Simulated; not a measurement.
# CH6AlNSi: the cost of one run

All numbers are computed with an electronic-structure code through its Python package. Level of theory: B3LYP/def2-SVPD.

## 1. The system

Bond lengths: C1–Si2 1.799 Å, Si2–N3 1.780 Å, Si2–Al4 2.395 Å, N3–Al4 1.972 Å, C1–H5 1.139 Å, C1–H6 1.138 Å, C1–H7 1.148 Å, Si2–H8 1.443 Å, N3–H9 1.084 Å, Al4–H10 1.533 Å. Angles (14 of 18 angles, heavy atoms first): C1–Si2–N3 109.4°, C1–Si2–Al4 116.5°, N3–Si2–Al4 54.0°, Si2–N3–Al4 79.1°, Si2–Al4–N3 46.9°, C1–Si2–H8 119.8°, N3–Si2–H8 110.4°, Al4–Si2–H8 123.2°, Si2–C1–H5 112.6°, Si2–C1–H6 112.8°, Si2–C1–H7 111.3°, Si2–N3–H9 109.9°, Al4–N3–H9 104.9°, Si2–Al4–H10 144.3°.

No structure file is read: the coordinates are typed or built in the script.

## 2. The code

Input file run_ip.py:

```python
'''Vertical ionisation energy and electron affinity of CH6AlNSi.'''

import dft as az


def single_point(molecule, charge=0, unpaired=0):
    calc = molecule.calculation().basis(gaussian='def2-SVPD').functional('B3LYP')
    if charge:
        calc = calc.charge(charge)
    if unpaired:
        calc = calc.spin('collinear', total=unpaired)
    return calc.run().report['free_energy_ev']

geometry_ang = [
    ('C', (-1.4719, 0.2845, -0.4593)),
    ('Si', (-0.0703, -0.7236, 0.0461)),
    ('N', (0.8793, 0.1562, 1.2678)),
    ('Al', (2.1029, 0.2285, -0.2775)),
    ('H', (-2.0408, -0.165, -1.3373)),
    ('H', (-2.2208, 0.4517, 0.3813)),
    ('H', (-1.1368, 1.3344, -0.7797)),
    ('H', (-0.2808, -2.0903, 0.4594)),
    ('H', (1.3383, -0.5461, 1.9541)),
    ('H', (2.9839, 1.0186, -1.2519)),
]
geometry = az.Crystal.molecule()
for symbol, xyz in geometry_ang:
    geometry = geometry.atom(symbol, xyz)

# total-energy differences at one geometry
parent = single_point(geometry, 0, 0)
cation = single_point(geometry, 1, 1)
print(f'E(N)   = {parent:.5f} eV')
print(f'E(N-1) = {cation:.5f} eV  (1 unpaired)')
print(f'vertical ionisation energy {cation - parent:.3f} eV')
anion = single_point(geometry, -1, 1)
print(f'E(N+1) = {anion:.5f} eV  (1 unpaired)')
print(f'vertical electron affinity {parent - anion:.3f} eV' + ('' if anion < parent else ' (unbound in this basis)'))
print(f'fundamental gap IP - EA = {cation + anion - 2 * parent:.3f} eV')
```

## 3. The calls as engine input

The engine receives this input (first run):

```yaml
crystal:
  periodic: [false, false, false]
  atoms:
    - { symbol: C, position_ang: [-1.4719, 0.2845, -0.4593] }
    - { symbol: Si, position_ang: [-0.0703, -0.7236, 0.0461] }
    - { symbol: "N", position_ang: [0.8793, 0.1562, 1.2678] }
    - { symbol: Al, position_ang: [2.1029, 0.2285, -0.2775] }
    - { symbol: H, position_ang: [-2.0408, -0.165, -1.3373] }
    - { symbol: H, position_ang: [-2.2208, 0.4517, 0.3813] }
    - { symbol: H, position_ang: [-1.1368, 1.3344, -0.7797] }
    - { symbol: H, position_ang: [-0.2808, -2.0903, 0.4594] }
    - { symbol: H, position_ang: [1.3383, -0.5461, 1.9541] }
    - { symbol: H, position_ang: [2.9839, 1.0186, -1.2519] }
basis:
  gaussian:
    orbitals: def2-SVPD
hamiltonian:
  xc: b3lyp
```

## 4. Launch

Launch:

```console
python run_ip.py
```

Q: Estimate wall time and peak memory on 1 thread of Arm Neoverse V2, shared host.

About 22 s, with a peak of 0.43 GiB.
